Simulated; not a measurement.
# BiB (triplet): the potential curve near its minimum

Wanted for BiB (triplet): the potential curve near its minimum. Spin multiplicity 3.

Program: an electronic-structure code. Level of theory: the levels named in each step. These are calculated values, not measurements.

## Step 1: The structure to begin with

Bond lengths: B1–Bi2 2.085 Å.

As a file:

```xyz
2

B     0.0000    0.0000    0.0000
Bi    0.0000    0.0000    2.0847
```

## Step 2: A rough first relaxation, PBE-D4/def2-SVP

This run stands in another session on the same molecule. It ended at:

```xyz
2

B     0.0000    0.0000   -0.0384
Bi    0.0000    0.0000    2.1231
```

## Step 3: Relaxation, PBE0-D4/def2-TZVPP

This run stands in another session on the same molecule. It ended at:

```xyz
2

B     0.0000    0.0000   -0.0229
Bi    0.0000    0.0000    2.1076
```

## Step 4: Bond length 1.8749 Å, PBE0-D4/def2-QZVPP

input.yaml reads:

```yaml
crystal:
  periodic: [false, false, false]
  atoms:
    - { symbol: B, position_ang: [0.0, 0.0, 0.0] }
    - { symbol: Bi, position_ang: [0.0, 0.0, 1.8749] }
magnetization:
  spin_polarized: true
  initial_magnetization: 2
basis:
  gaussian: { orbitals: def2-QZVPP.json }
hamiltonian:
  xc: pbe0
  dispersion: d4
```

Started as:

```console
> dft run input.yaml --threads 2 --pin off --max-ram 5120MiB --backend cpu --events-out ev --progress --plain --runs-dir out
```

Standard output (excerpt; [...] marks lines left out):

```text
Warning: RAYON_NUM_THREADS=2 ignored (pool sized by the plan → 2); use --threads N
[...]
Functional definition: PBE0
[...]
654 factors; their error is unknown
[...]
mean field -6511.49262158 eV, -239.2929401948 hartree, gradient 1.7e-5 eV, S^2 2.011326; 0 other end points of the search recorded, 0 dependent functions left out
reference -6511.49264670 eV, -239.2929411181 hartree; 15, 13 occupied and 124, 126 virtual orbitals, 654 factors
Total energy: -6511.53133144 eV, -239.2943627559 hartree
```

Wall time 5.4 s (2 threads of Intel Xeon at 2.50GHz (Skylake/Cascade Lake), shared host); peak memory 0.23 GiB.

## Step 5: Bond length 1.9601 Å, PBE0-D4/def2-QZVPP

Edit input.yaml of step 4 so:

```diff
@@ -4,3 +4,3 @@
     - { symbol: B, position_ang: [0.0, 0.0, 0.0] }
-    - { symbol: Bi, position_ang: [0.0, 0.0, 1.8749] }
+    - { symbol: Bi, position_ang: [0.0, 0.0, 1.9601] }
 magnetization:
```

Started as:

```console
> dft run input.yaml --threads 2 --pin off --max-ram 5120MiB --backend cpu --events-out ev --progress --plain --runs-dir out
```

Standard output (excerpt; [...] marks lines left out):

```text
Warning: RAYON_NUM_THREADS=2 ignored (pool sized by the plan → 2); use --threads N
[...]
[... 1 set-up line as earlier in the session ...]
[...]
654 factors; their error is unknown
[...]
mean field -6511.93172728 eV, -239.3090770318 hartree, gradient 1.6e-5 eV, S^2 2.012138; 3 other end points of the search recorded, 0 dependent functions left out
reference -6511.93175246 eV, -239.3090779571 hartree; 15, 13 occupied and 124, 126 virtual orbitals, 654 factors
Total energy: -6511.97031316 eV, -239.3104950368 hartree
```

It took 6.4 s on 2 threads of Intel Xeon at 2.50GHz (Skylake/Cascade Lake), shared host; peak memory 0.23 GiB.

## Step 6: Bond length 2.0347 Å, PBE0-D4/def2-QZVPP

Edit input.yaml of step 5 so:

```diff
@@ -4,3 +4,3 @@
     - { symbol: B, position_ang: [0.0, 0.0, 0.0] }
-    - { symbol: Bi, position_ang: [0.0, 0.0, 1.9601] }
+    - { symbol: Bi, position_ang: [0.0, 0.0, 2.0347] }
 magnetization:
```

Started as:

```console
> dft run input.yaml --threads 2 --pin off --max-ram 5120MiB --backend cpu --events-out ev --progress --plain --runs-dir out
```

Standard output (excerpt; [...] marks lines left out):

```text
Warning: RAYON_NUM_THREADS=2 ignored (pool sized by the plan → 2); use --threads N
[...]
[... 1 set-up line as earlier in the session ...]
[...]
654 factors; their error is unknown
[...]
mean field -6512.13199091 eV, -239.3164365845 hartree, gradient 1.1e-5 eV, S^2 2.012599; 3 other end points of the search recorded, 0 dependent functions left out
reference -6512.13201612 eV, -239.3164375109 hartree; 15, 13 occupied and 124, 126 virtual orbitals, 654 factors
Total energy: -6512.17046417 eV, -239.3178504505 hartree
```

Wall time 7.2 s (2 threads of Intel Xeon at 2.50GHz (Skylake/Cascade Lake), shared host); peak memory 0.23 GiB.

## Step 7: Bond length 2.088 Å, PBE0-D4/def2-QZVPP

Edit input.yaml of step 6 so:

```diff
@@ -4,3 +4,3 @@
     - { symbol: B, position_ang: [0.0, 0.0, 0.0] }
-    - { symbol: Bi, position_ang: [0.0, 0.0, 2.0347] }
+    - { symbol: Bi, position_ang: [0.0, 0.0, 2.088] }
 magnetization:
```

Started as:

```console
> dft run input.yaml --threads 2 --pin off --max-ram 5120MiB --backend cpu --events-out ev --progress --plain --runs-dir out
```

Standard output (excerpt; [...] marks lines left out):

```text
Warning: RAYON_NUM_THREADS=2 ignored (pool sized by the plan → 2); use --threads N
[...]
[... 1 set-up line as earlier in the session ...]
[...]
654 factors; their error is unknown
[...]
mean field -6512.19573567 eV, -239.3187791610 hartree, gradient 2.7e-5 eV, S^2 2.012712; 3 other end points of the search recorded, 0 dependent functions left out
reference -6512.19576089 eV, -239.3187800880 hartree; 15, 13 occupied and 124, 126 virtual orbitals, 654 factors
Total energy: -6512.23412562 eV, -239.3201899659 hartree
```

Wall time 7.6 s (2 threads of Intel Xeon at 2.50GHz (Skylake/Cascade Lake), shared host); peak memory 0.23 GiB.

## Step 8: Bond length 2.1306 Å, PBE0-D4/def2-QZVPP

Edit input.yaml of step 7 so:

```diff
@@ -4,3 +4,3 @@
     - { symbol: B, position_ang: [0.0, 0.0, 0.0] }
-    - { symbol: Bi, position_ang: [0.0, 0.0, 2.088] }
+    - { symbol: Bi, position_ang: [0.0, 0.0, 2.1306] }
 magnetization:
```

Started as:

```console
> dft run input.yaml --threads 2 --pin off --max-ram 5120MiB --backend cpu --events-out ev --progress --plain --runs-dir out
```

Standard output (excerpt; [...] marks lines left out):

```text
Warning: RAYON_NUM_THREADS=2 ignored (pool sized by the plan → 2); use --threads N
[...]
[... 1 set-up line as earlier in the session ...]
[...]
654 factors; their error is unknown
[...]
mean field -6512.20920130 eV, -239.3192740139 hartree, gradient 5.0e-5 eV, S^2 2.012636; 4 other end points of the search recorded, 0 dependent functions left out
reference -6512.20922654 eV, -239.3192749413 hartree; 15, 13 occupied and 124, 126 virtual orbitals, 654 factors
Total energy: -6512.24752278 eV, -239.3206823023 hartree
```

Wall time 9.4 s (2 threads of Intel Xeon at 2.50GHz (Skylake/Cascade Lake), shared host); peak memory 0.23 GiB.

## Step 9: Bond length 2.1839 Å, PBE0-D4/def2-QZVPP

Edit input.yaml of step 8 so:

```diff
@@ -4,3 +4,3 @@
     - { symbol: B, position_ang: [0.0, 0.0, 0.0] }
-    - { symbol: Bi, position_ang: [0.0, 0.0, 2.1306] }
+    - { symbol: Bi, position_ang: [0.0, 0.0, 2.1839] }
 magnetization:
```

Started as:

```console
> dft run input.yaml --threads 2 --pin off --max-ram 5120MiB --backend cpu --events-out ev --progress --plain --runs-dir out
```

Standard output (excerpt; [...] marks lines left out):

```text
Warning: RAYON_NUM_THREADS=2 ignored (pool sized by the plan → 2); use --threads N
[...]
[... 1 set-up line as earlier in the session ...]
[...]
654 factors; their error is unknown
[...]
mean field -6512.18830606 eV, -239.3185061279 hartree, gradient 2.0e-5 eV, S^2 2.012297; 4 other end points of the search recorded, 0 dependent functions left out
reference -6512.18833130 eV, -239.3185070556 hartree; 15, 13 occupied and 124, 126 virtual orbitals, 654 factors
Total energy: -6512.22653931 eV, -239.3199111739 hartree
```

Run time: 10 s. Hardware: 2 threads of Intel Xeon at 2.50GHz (Skylake/Cascade Lake), shared host; peak memory 0.24 GiB.

## Step 10: Bond length 2.2478 Å, PBE0-D4/def2-QZVPP

Edit input.yaml of step 9 so:

```diff
@@ -4,3 +4,3 @@
     - { symbol: B, position_ang: [0.0, 0.0, 0.0] }
-    - { symbol: Bi, position_ang: [0.0, 0.0, 2.1839] }
+    - { symbol: Bi, position_ang: [0.0, 0.0, 2.2478] }
 magnetization:
```

Started as:

```console
> dft run input.yaml --threads 2 --pin off --max-ram 5120MiB --backend cpu --events-out ev --progress --plain --runs-dir out
```

Standard output (excerpt; [...] marks lines left out):

```text
Warning: RAYON_NUM_THREADS=2 ignored (pool sized by the plan → 2); use --threads N
[...]
[... 1 set-up line as earlier in the session ...]
[...]
654 factors; their error is unknown
[...]
mean field -6512.11999012 eV, -239.3159955635 hartree, gradient 6.9e-6 eV, S^2 2.011501; 5 other end points of the search recorded, 0 dependent functions left out
reference -6512.12001537 eV, -239.3159964915 hartree; 15, 13 occupied and 124, 126 virtual orbitals, 654 factors
Total energy: -6512.15811367 eV, -239.3173965781 hartree
```

Wall time 11 s (2 threads of Intel Xeon at 2.50GHz (Skylake/Cascade Lake), shared host); peak memory 0.23 GiB.

## Step 11: Bond length 2.3223 Å, PBE0-D4/def2-QZVPP

Edit input.yaml of step 10 so:

```diff
@@ -4,3 +4,3 @@
     - { symbol: B, position_ang: [0.0, 0.0, 0.0] }
-    - { symbol: Bi, position_ang: [0.0, 0.0, 2.2478] }
+    - { symbol: Bi, position_ang: [0.0, 0.0, 2.3223] }
 magnetization:
```

Started as:

```console
> dft run input.yaml --threads 2 --pin off --max-ram 5120MiB --backend cpu --events-out ev --progress --plain --runs-dir out
```

Standard output (excerpt; [...] marks lines left out):

```text
Warning: RAYON_NUM_THREADS=2 ignored (pool sized by the plan → 2); use --threads N
[...]
[... 1 set-up line as earlier in the session ...]
[...]
654 factors; their error is unknown
[...]
mean field -6511.99707233 eV, -239.3114784179 hartree, gradient 1.0e-5 eV, S^2 2.010159; 10 other end points of the search recorded, 0 dependent functions left out
reference -6511.99709758 eV, -239.3114793460 hartree; 15, 13 occupied and 124, 126 virtual orbitals, 654 factors
Total energy: -6512.03506244 eV, -239.3128745289 hartree
```

It took 28 s on 2 threads of Intel Xeon at 2.50GHz (Skylake/Cascade Lake), shared host; peak memory 0.33 GiB.

## Step 12: Bond length 2.4289 Å, PBE0-D4/def2-QZVPP

Edit input.yaml of step 11 so:

```diff
@@ -4,3 +4,3 @@
     - { symbol: B, position_ang: [0.0, 0.0, 0.0] }
-    - { symbol: Bi, position_ang: [0.0, 0.0, 2.3223] }
+    - { symbol: Bi, position_ang: [0.0, 0.0, 2.4289] }
 magnetization:
```

Started as:

```console
> dft run input.yaml --threads 2 --pin off --max-ram 5120MiB --backend cpu --events-out ev --progress --plain --runs-dir out
```

Standard output (excerpt; [...] marks lines left out):

```text
Warning: RAYON_NUM_THREADS=2 ignored (pool sized by the plan → 2); use --threads N
[...]
[... 1 set-up line as earlier in the session ...]
[...]
654 factors; their error is unknown
[...]
mean field -6511.79943176 eV, -239.3042152610 hartree, gradient 8.4e-6 eV, S^2 2.195353; 10 other end points of the search recorded, 0 dependent functions left out
reference -6511.79945726 eV, -239.3042161979 hartree; 15, 13 occupied and 124, 126 virtual orbitals, 654 factors
Total energy: -6511.83722161 eV, -239.3056040124 hartree
```

It took 28 s on 2 threads of Intel Xeon at 2.50GHz (Skylake/Cascade Lake), shared host; peak memory 0.34 GiB.

## Step 13: Bond length 1.8749 Å, PBE-D4/def2-QZVPP

input.yaml reads:

```yaml
crystal:
  periodic: [false, false, false]
  atoms:
    - { symbol: B, position_ang: [0.0, 0.0, 0.0] }
    - { symbol: Bi, position_ang: [0.0, 0.0, 1.8749] }
magnetization:
  spin_polarized: true
  initial_magnetization: 2
basis:
  gaussian: { orbitals: def2-QZVPP.json }
hamiltonian:
  xc: pbe
  dispersion: d4
```

Started as:

```console
> dft run input.yaml --threads 2 --pin off --max-ram 5120MiB --backend cpu --events-out ev --progress --plain --runs-dir out
```

Standard output (excerpt; [...] marks lines left out):

```text
Warning: RAYON_NUM_THREADS=2 ignored (pool sized by the plan → 2); use --threads N
[...]
Functional definition: PBE
[...]
587 factors; their error is unknown
[...]
mean field -6512.09621766 eV, -239.3151219417 hartree, gradient 7.5e-6 eV, S^2 2.007299; 1 other end points of the search recorded, 0 dependent functions left out
reference -6512.09625037 eV, -239.3151231439 hartree; 15, 13 occupied and 124, 126 virtual orbitals, 587 factors
Total energy: -6512.14251614 eV, -239.3168233796 hartree
```

It took 4.7 s on 2 threads of Intel Xeon at 2.50GHz (Skylake/Cascade Lake), shared host; peak memory 0.2 GiB.

## Step 14: Bond length 1.9601 Å, PBE-D4/def2-QZVPP

Edit input.yaml of step 13 so:

```diff
@@ -4,3 +4,3 @@
     - { symbol: B, position_ang: [0.0, 0.0, 0.0] }
-    - { symbol: Bi, position_ang: [0.0, 0.0, 1.8749] }
+    - { symbol: Bi, position_ang: [0.0, 0.0, 1.9601] }
 magnetization:
```

Started as:

```console
> dft run input.yaml --threads 2 --pin off --max-ram 5120MiB --backend cpu --events-out ev --progress --plain --runs-dir out
```

Standard output (excerpt; [...] marks lines left out):

```text
Warning: RAYON_NUM_THREADS=2 ignored (pool sized by the plan → 2); use --threads N
[...]
[... 1 set-up line as earlier in the session ...]
[...]
587 factors; their error is unknown
[...]
mean field -6512.56199320 eV, -239.3322388769 hartree, gradient 3.1e-5 eV, S^2 2.007647; 4 other end points of the search recorded, 0 dependent functions left out
reference -6512.56202611 eV, -239.3322400864 hartree; 15, 13 occupied and 124, 126 virtual orbitals, 587 factors
Total energy: -6512.60812750 eV, -239.3339342813 hartree
```

Wall time 8.9 s (2 threads of Intel Xeon at 2.50GHz (Skylake/Cascade Lake), shared host); peak memory 0.22 GiB.

## Step 15: Bond length 2.0347 Å, PBE-D4/def2-QZVPP

Edit input.yaml of step 14 so:

```diff
@@ -4,3 +4,3 @@
     - { symbol: B, position_ang: [0.0, 0.0, 0.0] }
-    - { symbol: Bi, position_ang: [0.0, 0.0, 1.9601] }
+    - { symbol: Bi, position_ang: [0.0, 0.0, 2.0347] }
 magnetization:
```

Started as:

```console
> dft run input.yaml --threads 2 --pin off --max-ram 5120MiB --backend cpu --events-out ev --progress --plain --runs-dir out
```

Standard output (excerpt; [...] marks lines left out):

```text
Warning: RAYON_NUM_THREADS=2 ignored (pool sized by the plan → 2); use --threads N
[...]
[... 1 set-up line as earlier in the session ...]
[...]
587 factors; their error is unknown
[...]
mean field -6512.78673992 eV, -239.3404981668 hartree, gradient 6.9e-6 eV, S^2 2.007832; 6 other end points of the search recorded, 0 dependent functions left out
reference -6512.78677300 eV, -239.3404993822 hartree; 15, 13 occupied and 124, 126 virtual orbitals, 587 factors
Total energy: -6512.83272231 eV, -239.3421879883 hartree
```

Run time: 9.4 s. Hardware: 2 threads of Intel Xeon at 2.50GHz (Skylake/Cascade Lake), shared host; peak memory 0.24 GiB.

## Step 16: Bond length 2.088 Å, PBE-D4/def2-QZVPP

Edit input.yaml of step 15 so:

```diff
@@ -4,3 +4,3 @@
     - { symbol: B, position_ang: [0.0, 0.0, 0.0] }
-    - { symbol: Bi, position_ang: [0.0, 0.0, 2.0347] }
+    - { symbol: Bi, position_ang: [0.0, 0.0, 2.088] }
 magnetization:
```

Started as:

```console
> dft run input.yaml --threads 2 --pin off --max-ram 5120MiB --backend cpu --events-out ev --progress --plain --runs-dir out
```

Standard output (excerpt; [...] marks lines left out):

```text
Warning: RAYON_NUM_THREADS=2 ignored (pool sized by the plan → 2); use --threads N
[...]
[... 1 set-up line as earlier in the session ...]
[...]
587 factors; their error is unknown
[...]
mean field -6512.86799320 eV, -239.3434841696 hartree, gradient 7.1e-6 eV, S^2 2.007875; 7 other end points of the search recorded, 0 dependent functions left out
reference -6512.86802638 eV, -239.3434853888 hartree; 15, 13 occupied and 124, 126 virtual orbitals, 587 factors
Total energy: -6512.91386147 eV, -239.3451697974 hartree
```

Run time: 9.9 s. Hardware: 2 threads of Intel Xeon at 2.50GHz (Skylake/Cascade Lake), shared host; peak memory 0.25 GiB.

## Step 17: Bond length 2.1306 Å, PBE-D4/def2-QZVPP

Edit input.yaml of step 16 so:

```diff
@@ -4,3 +4,3 @@
     - { symbol: B, position_ang: [0.0, 0.0, 0.0] }
-    - { symbol: Bi, position_ang: [0.0, 0.0, 2.088] }
+    - { symbol: Bi, position_ang: [0.0, 0.0, 2.1306] }
 magnetization:
```

Started as:

```console
> dft run input.yaml --threads 2 --pin off --max-ram 5120MiB --backend cpu --events-out ev --progress --plain --runs-dir out
```

Standard output (excerpt; [...] marks lines left out):

```text
Warning: RAYON_NUM_THREADS=2 ignored (pool sized by the plan → 2); use --threads N
[...]
[... 1 set-up line as earlier in the session ...]
[...]
587 factors; their error is unknown
[...]
mean field -6512.89520088 eV, -239.3444840335 hartree, gradient 7.2e-6 eV, S^2 2.007846; 8 other end points of the search recorded, 0 dependent functions left out
reference -6512.89523413 eV, -239.3444852553 hartree; 15, 13 occupied and 124, 126 virtual orbitals, 587 factors
Total energy: -6512.94097419 eV, -239.3461661717 hartree
```

Wall time 10 s (2 threads of Intel Xeon at 2.50GHz (Skylake/Cascade Lake), shared host); peak memory 0.25 GiB.

## Step 18: Bond length 2.1839 Å, PBE-D4/def2-QZVPP

Edit input.yaml of step 17 so:

```diff
@@ -4,3 +4,3 @@
     - { symbol: B, position_ang: [0.0, 0.0, 0.0] }
-    - { symbol: Bi, position_ang: [0.0, 0.0, 2.1306] }
+    - { symbol: Bi, position_ang: [0.0, 0.0, 2.1839] }
 magnetization:
```

Started as:

```console
> dft run input.yaml --threads 2 --pin off --max-ram 5120MiB --backend cpu --events-out ev --progress --plain --runs-dir out
```

Standard output (excerpt; [...] marks lines left out):

```text
Warning: RAYON_NUM_THREADS=2 ignored (pool sized by the plan → 2); use --threads N
[...]
[... 1 set-up line as earlier in the session ...]
[...]
587 factors; their error is unknown
[...]
mean field -6512.89092596 eV, -239.3443269330 hartree, gradient 1.4e-5 eV, S^2 2.007723; 9 other end points of the search recorded, 0 dependent functions left out
reference -6512.89095929 eV, -239.3443281578 hartree; 15, 13 occupied and 124, 126 virtual orbitals, 587 factors
Total energy: -6512.93657537 eV, -239.3460045181 hartree
```

It took 12 s on 2 threads of Intel Xeon at 2.50GHz (Skylake/Cascade Lake), shared host; peak memory 0.26 GiB.

## Step 19: Bond length 2.2478 Å, PBE-D4/def2-QZVPP

Edit input.yaml of step 18 so:

```diff
@@ -4,3 +4,3 @@
     - { symbol: B, position_ang: [0.0, 0.0, 0.0] }
-    - { symbol: Bi, position_ang: [0.0, 0.0, 2.1839] }
+    - { symbol: Bi, position_ang: [0.0, 0.0, 2.2478] }
 magnetization:
```

Started as:

```console
> dft run input.yaml --threads 2 --pin off --max-ram 5120MiB --backend cpu --events-out ev --progress --plain --runs-dir out
```

Standard output (excerpt; [...] marks lines left out):

```text
Warning: RAYON_NUM_THREADS=2 ignored (pool sized by the plan → 2); use --threads N
[...]
[... 1 set-up line as earlier in the session ...]
[...]
587 factors; their error is unknown
[...]
mean field -6512.84136247 eV, -239.3425055083 hartree, gradient 7.1e-6 eV, S^2 2.007440; 11 other end points of the search recorded, 0 dependent functions left out
reference -6512.84139589 eV, -239.3425067364 hartree; 15, 13 occupied and 124, 126 virtual orbitals, 587 factors
Total energy: -6512.88685536 eV, -239.3441773413 hartree
```

Run time: 16 s. Hardware: 2 threads of Intel Xeon at 2.50GHz (Skylake/Cascade Lake), shared host; peak memory 0.25 GiB.

## Step 20: Bond length 2.3223 Å, PBE-D4/def2-QZVPP

Edit input.yaml of step 19 so:

```diff
@@ -4,3 +4,3 @@
     - { symbol: B, position_ang: [0.0, 0.0, 0.0] }
-    - { symbol: Bi, position_ang: [0.0, 0.0, 2.2478] }
+    - { symbol: Bi, position_ang: [0.0, 0.0, 2.3223] }
 magnetization:
```

Started as:

```console
> dft run input.yaml --threads 2 --pin off --max-ram 5120MiB --backend cpu --events-out ev --progress --plain --runs-dir out
```

Standard output (excerpt; [...] marks lines left out):

```text
Warning: RAYON_NUM_THREADS=2 ignored (pool sized by the plan → 2); use --threads N
[...]
[... 1 set-up line as earlier in the session ...]
[...]
587 factors; their error is unknown
[...]
mean field -6512.73830101 eV, -239.3387180694 hartree, gradient 1.4e-5 eV, S^2 2.006930; 11 other end points of the search recorded, 0 dependent functions left out
reference -6512.73833451 eV, -239.3387193005 hartree; 15, 13 occupied and 124, 126 virtual orbitals, 587 factors
Total energy: -6512.78359970 eV, -239.3403827656 hartree
```

It took 20 s on 2 threads of Intel Xeon at 2.50GHz (Skylake/Cascade Lake), shared host; peak memory 0.25 GiB.

## Step 21: Bond length 2.4289 Å, PBE-D4/def2-QZVPP

Edit input.yaml of step 20 so:

```diff
@@ -4,3 +4,3 @@
     - { symbol: B, position_ang: [0.0, 0.0, 0.0] }
-    - { symbol: Bi, position_ang: [0.0, 0.0, 2.3223] }
+    - { symbol: Bi, position_ang: [0.0, 0.0, 2.4289] }
 magnetization:
```

Started as:

```console
> dft run input.yaml --threads 2 --pin off --max-ram 5120MiB --backend cpu --events-out ev --progress --plain --runs-dir out
```

Standard output (excerpt; [...] marks lines left out):

```text
Warning: RAYON_NUM_THREADS=2 ignored (pool sized by the plan → 2); use --threads N
[...]
[... 1 set-up line as earlier in the session ...]
[...]
587 factors; their error is unknown
[...]
mean field -6512.53543895 eV, -239.3312630263 hartree, gradient 2.3e-6 eV, S^2 2.006032; 15 other end points of the search recorded, 0 dependent functions left out
reference -6512.53547254 eV, -239.3312642609 hartree; 15, 13 occupied and 124, 126 virtual orbitals, 587 factors
Total energy: -6512.58043729 eV, -239.3329166849 hartree
```

It took 27 s on 2 threads of Intel Xeon at 2.50GHz (Skylake/Cascade Lake), shared host; peak memory 0.26 GiB.

## Step 22: Bond length 1.8749 Å, r2SCAN-D4/def2-QZVPP

input.yaml reads:

```yaml
crystal:
  periodic: [false, false, false]
  atoms:
    - { symbol: B, position_ang: [0.0, 0.0, 0.0] }
    - { symbol: Bi, position_ang: [0.0, 0.0, 1.8749] }
magnetization:
  spin_polarized: true
  initial_magnetization: 2
basis:
  gaussian: { orbitals: def2-QZVPP.json }
hamiltonian:
  xc: r2scan
  dispersion: d4
```

Started as:

```console
> dft run input.yaml --threads 2 --pin off --max-ram 5120MiB --backend cpu --events-out ev --progress --plain --runs-dir out
```

Standard output (excerpt; [...] marks lines left out):

```text
Warning: RAYON_NUM_THREADS=2 ignored (pool sized by the plan → 2); use --threads N
[...]
Functional definition: r2SCAN
[...]
587 factors; their error is unknown
[...]
mean field -6514.75659640 eV, -239.4128890571 hartree, gradient 8.1e-6 eV, S^2 2.014936; 3 other end points of the search recorded, 0 dependent functions left out
reference -6514.75661323 eV, -239.4128896757 hartree; 15, 13 occupied and 124, 126 virtual orbitals, 587 factors
Total energy: -6514.76471995 eV, -239.4131875920 hartree
```

Wall time 12 s (2 threads of Intel Xeon at 2.50GHz (Skylake/Cascade Lake), shared host); peak memory 0.24 GiB.

[end of part 1 of 2]
